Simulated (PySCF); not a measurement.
# One shape, several levels: InHSeClF (SMILES [F][In]([Cl])[SeH])

Wanted: a comparison of 6 runs (HF/STO-3G, HF/def2-SVP, CAM-B3LYP/STO-3G, B3LYP/def2-TZVP, M06-2X/def2-TZVP, CCSD(T)/STO-3G) of InHSeClF. The job is set up through a Python script.

The results are computed with PySCF 2.14.0.

## 1. Starting point

InHSeClF: 5 atoms, total charge 0, spin state singlet. As SMILES, `[F][In]([Cl])[SeH]`. The coordinates come from a PBE0-D4/def2-TZVP relaxation. This is one conformer, not always the lowest.

Bond lengths: F1–In2 1.938 Å, In2–Cl3 2.300 Å, In2–Se4 2.466 Å, Se4–H5 1.471 Å. Angles: F1–In2–Cl3 114.2°, F1–In2–Se4 118.8°, Cl3–In2–Se4 127.0°, In2–Se4–H5 89.7°.

## 2. Energy and forces at HF/STO-3G (run 1)

run.py reads:

```python
import pyscf.grad
from pyscf import gto

mol = gto.M(
    atom=[
    ('F', (-0.925700, -0.786600, 1.633400)),
    ('In', (0.361200, -0.417700, 0.231700)),
    ('Cl', (2.285900, -1.669600, 0.364100)),
    ('Se', (-0.189500, 1.283900, -1.466400)),
    ('H', (-1.482100, 1.516200, -0.804100)),
],
    basis='sto-3g',
    charge=0,
    verbose=3,
    max_memory=1860,
)

mf = mol.RHF()
mf.conv_tol = 1e-10
mf.kernel()
if not mf.converged:
    mf = mf.newton().run(mf.mo_coeff, mf.mo_occ)

energy = mf.e_tot
print('Final energy', energy)
grad = mf.Gradients().kernel()
dip = mf.dip_moment()
pop, q = mf.mulliken_pop()
```

The run is started by

```bash
$ OMP_NUM_THREADS=1 python run.py
```

Log:

```text
converged SCF energy = -8609.78852581248
Final energy -8609.788525812475
--------------- RHF gradients ---------------
         x                y                z
0 F    -0.0222773560    -0.0061313197     0.0239503104
1 In     0.0147249999     0.0051232723    -0.0171524124
2 Cl     0.0091171542    -0.0068962711     0.0018196443
3 Se     0.0132096338     0.0082488889    -0.0198919663
4 H    -0.0147744318    -0.0003445704     0.0112744241
----------------------------------------------
Dipole moment(X, Y, Z, Debye): -2.20008,  1.11424,  0.23994
 ** Mulliken pop  **
pop of  0 F 1s            1.99935
pop of  0 F 2s            1.96406
pop of  0 F 2px           1.74379
pop of  0 F 2py           1.91810
pop of  0 F 2pz           1.69930
pop of  1 In 1s           2.00000
pop of  1 In 2s           1.99967
pop of  1 In 3s           1.99837
pop of  1 In 4s           2.00959
pop of  1 In 5s           0.86447
pop of  1 In 2px          2.00006
pop of  1 In 2py          2.00006
pop of  1 In 2pz          2.00006
pop of  1 In 3px          1.99800
pop of  1 In 3py          1.99794
pop of  1 In 3pz          1.99804
pop of  1 In 4px          1.99334
pop of  1 In 4py          1.99187
pop of  1 In 4pz          1.99320
pop of  1 In 5px          0.41019
pop of  1 In 5py          0.38301
pop of  1 In 5pz          0.44085
pop of  1 In 3dxy         1.99938
pop of  1 In 3dyz         1.99924
pop of  1 In 3dz^2        1.99979
pop of  1 In 3dxz         1.99958
pop of  1 In 3dx2-y2      1.99978
pop of  1 In 4dxy         1.98016
pop of  1 In 4dyz         1.97577
pop of  1 In 4dz^2        1.99329
pop of  1 In 4dxz         1.98685
pop of  1 In 4dx2-y2      1.99326
pop of  2 Cl 1s           1.99997
pop of  2 Cl 2s           1.99903
pop of  2 Cl 3s           1.99192
pop of  2 Cl 2px          1.99448
pop of  2 Cl 2py          1.99713
pop of  2 Cl 2pz          1.99930
pop of  2 Cl 3px          1.68984
pop of  2 Cl 3py          1.83428
pop of  2 Cl 3pz          1.96037
pop of  3 Se 1s           2.00000
pop of  3 Se 2s           1.99962
pop of  3 Se 3s           1.99918
pop of  3 Se 4s           1.88518
pop of  3 Se 2px          1.99976
pop of  3 Se 2py          1.99988
pop of  3 Se 2pz          1.99985
pop of  3 Se 3px          1.98777
pop of  3 Se 3py          1.99360
pop of  3 Se 3pz          1.99247
pop of  3 Se 4px          1.18650
pop of  3 Se 4py          1.60072
pop of  3 Se 4pz          1.54899
pop of  3 Se 3dxy         1.99957
pop of  3 Se 3dyz         1.99882
pop of  3 Se 3dz^2        1.99967
pop of  3 Se 3dxz         1.99824
pop of  3 Se 3dx2-y2      1.99827
pop of  4 H 1s            1.01515
 ** Mulliken atomic charges  **
charge of    0F =     -0.32461
charge of    1In =      0.99418
charge of    2Cl =     -0.46633
charge of    3Se =     -0.18810
charge of    4H =     -0.01515
```

Wall time 6.3 s (1 thread of Intel Xeon at 2.70GHz, shared host); peak memory 0.13 GiB.

## 3. Energy and forces at HF/def2-SVP (core potential) (run 2)

mol.xyz reads:

```xyz
5

F     -0.925700    -0.786600     1.633400
In     0.361200    -0.417700     0.231700
Cl     2.285900    -1.669600     0.364100
Se    -0.189500     1.283900    -1.466400
H     -1.482100     1.516200    -0.804100
```

job.py reads:

```python
import pyscf.grad
from pyscf import gto, scf

mol = gto.Mole()
mol.atom = 'mol.xyz'
mol.max_memory = 1860
mol.basis = 'def2-svp'
mol.verbose = 4
mol.charge = 0
mol.ecp = {'In': 'def2-svp'}
mol.build()

calc0 = scf.RHF(mol)
calc0.conv_tol = 1e-10
calc0.kernel()
if not calc0.converged:
    calc0 = calc0.newton().run(calc0.mo_coeff, calc0.mo_occ)

energy = calc0.e_tot
print('E = %.10f Eh' % energy)
grad = calc0.Gradients().kernel()
calc0.analyze()
```

The run is started by

```bash
$ OMP_NUM_THREADS=1 python job.py
```

Log:

```text
PySCF version 2.14.0

[INPUT] num. atoms = 5
[INPUT] num. electrons = 82
[INPUT] charge = 0
[INPUT] spin (= nelec alpha-beta = 2S) = 0
[INPUT] symmetry False subgroup None
[INPUT] Mole.unit = angstrom
[INPUT] Symbol           X                Y                Z      unit          X                Y                Z       unit  Magmom
[INPUT]  1 F     -0.925700000000  -0.786600000000   1.633400000000 AA   -1.749319473510  -1.486458569583   3.086678651865 Bohr   0.0
[INPUT]  2 In     0.361200000000  -0.417700000000   0.231700000000 AA    0.682569076193  -0.789338602231   0.437849543062 Bohr   0.0
[INPUT]  3 Cl     2.285900000000  -1.669600000000   0.364100000000 AA    4.319724948143  -3.155086737574   0.688049281954 Bohr   0.0
[INPUT]  4 Se    -0.189500000000   1.283900000000  -1.466400000000 AA   -0.358103100605   2.426219371329  -2.771094389062 Bohr   0.0
[INPUT]  5 H     -1.482100000000   1.516200000000  -0.804100000000 AA   -2.800763089218   2.865202750066  -1.519528776763 Bohr   0.0

[... 65 lines left out ...]
Nuclear Repulsion Energy =             443.254684089688681
[... 10 lines left out ...]
MO #5   energy= -54.2635786894739  occ= 2
[... 8 lines left out ...]
MO #14  energy= -6.66364215882089  occ= 2
[... 8 lines left out ...]
MO #23  energy= -2.64598078579389  occ= 2
[... 8 lines left out ...]
MO #32  energy= -0.926292103335513 occ= 2
[... 8 lines left out ...]
MO #41  energy= -0.386189736798216 occ= 2
[... 8 lines left out ...]
MO #50  energy= 0.341228024789637  occ= 0
[... 8 lines left out ...]
MO #59  energy= 0.704261989750367  occ= 0
[... 8 lines left out ...]
MO #68  energy= 1.07688376794892   occ= 0
[... 8 lines left out ...]
MO #77  energy= 1.65835761036728   occ= 0
[... 8 lines left out ...]
MO #86  energy= 3.53550266274472   occ= 0
[... 8 lines left out ...]
MO #95  energy= 61.6194942028839   occ= 0
[... 64 lines left out ...]
pop of  3 Se 5s           0.01304
pop of  3 Se 2px          1.99999
pop of  3 Se 2py          1.99999
pop of  3 Se 2pz          1.99999
pop of  3 Se 3px          1.99994
pop of  3 Se 3py          1.99991
pop of  3 Se 3pz          1.99991
pop of  3 Se 4px          1.29209
pop of  3 Se 4py          1.72694
pop of  3 Se 4pz          1.67848
pop of  3 Se 5px          0.01021
pop of  3 Se 5py          0.00669
pop of  3 Se 5pz          0.00703
pop of  3 Se 3dxy         1.99998
pop of  3 Se 3dyz         1.99997
pop of  3 Se 3dz^2        1.99998
pop of  3 Se 3dxz         1.99997
pop of  3 Se 3dx2-y2      1.99996
pop of  3 Se 4dxy         0.00818
pop of  3 Se 4dyz         0.02389
pop of  3 Se 4dz^2        0.01373
pop of  3 Se 4dxz         0.01409
pop of  3 Se 4dx2-y2      0.01383
pop of  3 Se 5dxy         0.00062
pop of  3 Se 5dyz         0.00063
pop of  3 Se 5dz^2        0.00081
pop of  3 Se 5dxz         0.00055
pop of  3 Se 5dx2-y2      0.00067
pop of  4 H 1s            0.93295
pop of  4 H 2s            0.00758
pop of  4 H 2px           0.00454
pop of  4 H 2py           0.00083
pop of  4 H 2pz           0.00141
 ** Mulliken atomic charges  **
charge of    0F =     -0.83904
charge of    1In =      2.11511
charge of    2Cl =     -0.69556
charge of    3Se =     -0.63320
charge of    4H =      0.05269
Dipole moment(X, Y, Z, Debye): -0.35826,  1.57495, -1.68308
```

Run time: 23 s. Hardware: 1 thread of Intel Xeon at 2.70GHz, shared host; peak memory 0.2 GiB.

Run 3 isn't shown in full; the table further down has it.

## 4. Energy and gradient at B3LYP/def2-TZVP (core potential) (run 4)

job.py reads:

```python
import pyscf.grad
from pyscf import gto, dft

molecule = gto.M(
    atom=[
    ('F', (-0.925700, -0.786600, 1.633400)),
    ('In', (0.361200, -0.417700, 0.231700)),
    ('Cl', (2.285900, -1.669600, 0.364100)),
    ('Se', (-0.189500, 1.283900, -1.466400)),
    ('H', (-1.482100, 1.516200, -0.804100)),
],
    ecp={'In': 'def2-svp'},
    charge=0,
    basis='def2-tzvp',
    verbose=4,
    max_memory=1860,
)

ks = dft.RKS(molecule)
ks.xc = 'b3lyp'
ks.grids.level = 5
ks.conv_tol = 1e-10
ks.kernel()
if not ks.converged:
    ks = ks.newton().run(ks.mo_coeff, ks.mo_occ)

e_tot = ks.e_tot
print('Final energy', e_tot)
grad = ks.Gradients().kernel()
ks.analyze()
```

The run is started by

```bash
$ OMP_NUM_THREADS=1 python job.py
```

Log:

```text
PySCF version 2.14.0

[INPUT] num. atoms = 5
[INPUT] num. electrons = 82
[INPUT] charge = 0
[INPUT] spin (= nelec alpha-beta = 2S) = 0
[INPUT] symmetry False subgroup None
[INPUT] Mole.unit = angstrom
[INPUT] Symbol           X                Y                Z      unit          X                Y                Z       unit  Magmom
[INPUT]  1 F     -0.925700000000  -0.786600000000   1.633400000000 AA   -1.749319473510  -1.486458569583   3.086678651865 Bohr   0.0
[INPUT]  2 In     0.361200000000  -0.417700000000   0.231700000000 AA    0.682569076193  -0.789338602231   0.437849543062 Bohr   0.0
[INPUT]  3 Cl     2.285900000000  -1.669600000000   0.364100000000 AA    4.319724948143  -3.155086737574   0.688049281954 Bohr   0.0
[INPUT]  4 Se    -0.189500000000   1.283900000000  -1.466400000000 AA   -0.358103100605   2.426219371329  -2.771094389062 Bohr   0.0
[INPUT]  5 H     -1.482100000000   1.516200000000  -0.804100000000 AA   -2.800763089218   2.865202750066  -1.519528776763 Bohr   0.0

[... 84 lines left out ...]
Nuclear Repulsion Energy =             443.254684089688681
[... 17 lines left out ...]
MO #12  energy= -7.20879909844022  occ= 2
[... 15 lines left out ...]
MO #28  energy= -0.817496668942031 occ= 2
[... 15 lines left out ...]
MO #44  energy= -0.0267534648979248 occ= 0
[... 15 lines left out ...]
MO #60  energy= 0.305167353093309  occ= 0
[... 15 lines left out ...]
MO #76  energy= 0.641515179192016  occ= 0
[... 15 lines left out ...]
MO #92  energy= 1.11366261693316   occ= 0
[... 15 lines left out ...]
MO #108 energy= 1.74242189423012   occ= 0
[... 15 lines left out ...]
MO #124 energy= 2.15114260387656   occ= 0
[... 15 lines left out ...]
MO #140 energy= 3.20664835992948   occ= 0
[... 15 lines left out ...]
MO #156 energy= 6.91989097773585   occ= 0
[... 15 lines left out ...]
MO #172 energy= 123.986253587456   occ= 0
[... 141 lines left out ...]
pop of  3 Se 3dxy         1.99986
pop of  3 Se 3dyz         1.99983
pop of  3 Se 3dz^2        1.99986
pop of  3 Se 3dxz         1.99983
pop of  3 Se 3dx2-y2      1.99983
pop of  3 Se 4dxy         0.00569
pop of  3 Se 4dyz         0.02617
pop of  3 Se 4dz^2        0.01045
pop of  3 Se 4dxz         0.01078
pop of  3 Se 4dx2-y2      0.00969
pop of  3 Se 5dxy         0.00233
pop of  3 Se 5dyz         0.00480
pop of  3 Se 5dz^2        0.00436
pop of  3 Se 5dxz         0.00265
pop of  3 Se 5dx2-y2      0.00311
pop of  3 Se 6dxy         0.00025
pop of  3 Se 6dyz         0.00173
pop of  3 Se 6dz^2        0.00030
pop of  3 Se 6dxz         0.00029
pop of  3 Se 6dx2-y2      0.00049
pop of  3 Se 4f-3         0.00130
pop of  3 Se 4f-2         0.00427
pop of  3 Se 4f-1         0.00507
pop of  3 Se 4f+0         0.00274
pop of  3 Se 4f+1         0.00100
pop of  3 Se 4f+2         0.00433
pop of  3 Se 4f+3         0.00190
pop of  4 H 1s            0.90508
pop of  4 H 2s            0.01004
pop of  4 H 3s            0.00112
pop of  4 H 2px           0.00337
pop of  4 H 2py           0.00090
pop of  4 H 2pz           0.00124
 ** Mulliken atomic charges  **
charge of    0F =     -0.82532
charge of    1In =      2.07252
charge of    2Cl =     -0.69643
charge of    3Se =     -0.62902
charge of    4H =      0.07825
Dipole moment(X, Y, Z, Debye): -0.33421,  1.66266, -1.80912
```

Wall time 2.3 min (1 thread of Intel Xeon at 2.70GHz, shared host); peak memory 2.3 GiB.

Run 5 isn't shown in full; the table further down has it.

## 5. A single-point energy at CCSD(T)/STO-3G (run 6)

Edit mol.xyz of step 3 so:

```diff
@@ -1,3 +1,3 @@
 5
-
+ClFHInSe
 F     -0.925700    -0.786600     1.633400
```

run.py reads:

```python
from pyscf import gto, cc

system = gto.Mole()
system.atom = 'mol.xyz'
system.verbose = 4
system.basis = 'sto-3g'
system.max_memory = 1860
system.build()

myscf = system.RHF()
myscf.conv_tol = 1e-10
myscf.kernel()
if not myscf.converged:
    myscf = myscf.newton().run(myscf.mo_coeff, myscf.mo_occ)

mycc = cc.CCSD(myscf, frozen=33)
mycc.kernel()
e_t = mycc.ccsd_t()
e_tot = mycc.e_tot + e_t
print('E(%s) = %.9f' % ('CCSD(T)', e_tot))
myscf.analyze()
```

The run is started by

```bash
$ OMP_NUM_THREADS=1 python run.py
```

Log:

```text
PySCF version 2.14.0

[INPUT] num. atoms = 5
[INPUT] num. electrons = 110
[INPUT] charge = 0
[INPUT] spin (= nelec alpha-beta = 2S) = 0
[INPUT] symmetry False subgroup None
[INPUT] Mole.unit = angstrom
[INPUT] Symbol           X                Y                Z      unit          X                Y                Z       unit  Magmom
[INPUT]  1 F     -0.925700000000  -0.786600000000   1.633400000000 AA   -1.749319473510  -1.486458569583   3.086678651865 Bohr   0.0
[INPUT]  2 In     0.361200000000  -0.417700000000   0.231700000000 AA    0.682569076193  -0.789338602231   0.437849543062 Bohr   0.0
[INPUT]  3 Cl     2.285900000000  -1.669600000000   0.364100000000 AA    4.319724948143  -3.155086737574   0.688049281954 Bohr   0.0
[INPUT]  4 Se    -0.189500000000   1.283900000000  -1.466400000000 AA   -0.358103100605   2.426219371329  -2.771094389062 Bohr   0.0
[INPUT]  5 H     -1.482100000000   1.516200000000  -0.804100000000 AA   -2.800763089218   2.865202750066  -1.519528776763 Bohr   0.0

[... 73 lines left out ...]
CCSD converged
[... 9 lines left out ...]
DFT Exchange-Correlation Energy =     -279.748741423666615
[... 7 lines left out ...]
MO #6   energy= -138.095483415866  occ= 2
[... 5 lines left out ...]
MO #12  energy= -27.7741398566852  occ= 2
[... 5 lines left out ...]
MO #18  energy= -16.6591597073125  occ= 2
[... 5 lines left out ...]
MO #24  energy= -7.73444698269183  occ= 2
[... 5 lines left out ...]
MO #30  energy= -4.32067721446868  occ= 2
[... 5 lines left out ...]
MO #36  energy= -1.66577698995046  occ= 2
[... 5 lines left out ...]
MO #42  energy= -0.634815255975811 occ= 2
[... 5 lines left out ...]
MO #48  energy= -0.437977128433462 occ= 2
[... 5 lines left out ...]
MO #54  energy= -0.314969697138553 occ= 2
[... 5 lines left out ...]
MO #60  energy= 0.459514228903359  occ= 0
[... 29 lines left out ...]
pop of  1 In 4dxy         1.98398
pop of  1 In 4dyz         1.98042
pop of  1 In 4dz^2        1.99476
pop of  1 In 4dxz         1.98942
pop of  1 In 4dx2-y2      1.99477
pop of  2 Cl 1s           2.00000
pop of  2 Cl 2s           1.99987
pop of  2 Cl 3s           1.91747
pop of  2 Cl 2px          1.99978
pop of  2 Cl 2py          1.99989
pop of  2 Cl 2pz          1.99998
pop of  2 Cl 3px          1.66285
pop of  2 Cl 3py          1.82022
pop of  2 Cl 3pz          1.95645
pop of  3 Se 1s           2.00000
pop of  3 Se 2s           1.99997
pop of  3 Se 3s           1.99991
pop of  3 Se 4s           1.78702
pop of  3 Se 2px          2.00000
pop of  3 Se 2py          2.00000
pop of  3 Se 2pz          2.00000
pop of  3 Se 3px          1.99942
pop of  3 Se 3py          1.99966
pop of  3 Se 3pz          1.99957
pop of  3 Se 4px          1.19303
pop of  3 Se 4py          1.58676
pop of  3 Se 4pz          1.53948
pop of  3 Se 3dxy         1.99969
pop of  3 Se 3dyz         1.99917
pop of  3 Se 3dz^2        1.99977
pop of  3 Se 3dxz         1.99874
pop of  3 Se 3dx2-y2      1.99875
pop of  4 H 1s            1.02434
 ** Mulliken atomic charges  **
charge of    0F =     -0.26600
charge of    1In =      0.74778
charge of    2Cl =     -0.35651
charge of    3Se =     -0.10093
charge of    4H =     -0.02434
Dipole moment(X, Y, Z, Debye): -2.20008,  1.11424,  0.23994
```

It took 2 s on 1 thread of Intel Xeon at 2.70GHz, shared host; peak memory 0.14 GiB.

## 6. The series

```
run                              level  core potential  integration grid   energy (Eh)  dipole moment (D) of the reference  HOMO energy (eV)  LUMO energy (eV)  wall time
  1                          HF/STO-3G               –                 –  -8609.788526                                2.48             -7.73              5.18      6.3 s
  2       HF/def2-SVP (core potential)        def2-svp                 –  -3148.169776                                2.33            -10.51              1.01       23 s
  3                   CAM-B3LYP/STO-3G               –                 5  -8614.244537                                2.79             -6.08              2.84       29 s
  4   B3LYP/def2-TZVP (core potential)        def2-svp                 5  -3152.632395                                2.48             -7.78             -2.88    2.3 min
  5  M06-2X/def2-TZVP (core potential)        def2-svp                 5  -3152.424478                                2.43             -9.13             -1.74    2.4 min
  6                     CCSD(T)/STO-3G               –                 –  -8609.875279                                2.48             -7.73              5.18        2 s
```

## 7. Results

| quantity | value |
| --- | --- |
| run 6: total energy | -8609.87528 Eh |
| run 6: dipole moment (Hartree–Fock density) | 2.48 D |
| run 6: HOMO energy (Hartree–Fock orbitals) | -7.73 eV |
| run 6: LUMO energy (Hartree–Fock orbitals) | 5.18 eV |
| run 6: HOMO–LUMO gap (Hartree–Fock orbitals) | 12.92 eV |
| run 6: correlation energy (33 core orbitals frozen) | -86.8 mEh |
| run 6: (T) correction | -5.63 mEh |
| run 6: T1 diagnostic | 0.013 |

What this shows: Over runs 1, 2, 3, 4, 5 the dipole moment (its size) runs from 2.33 D (HF/def2-SVP) to 2.79 D (CAM-B3LYP/STO-3G). The two ends differ in method and basis and core potential. Over runs 1, 2, 3, 4, 5 the HOMO–LUMO gap runs from 4.90 eV (B3LYP/def2-TZVP) to 12.92 eV (HF/STO-3G). Totals of different functionals can't be ranked against each other. Some runs of one species differ in core potentials or relativity; totals across that change don't compare. In runs 1, 3, 6 the basis is minimal, so the values are rough. In runs 1, 3, 6 relativity is left out where basis or elements ask for it. All runs together took 5.7 min, the longest 2.4 min.
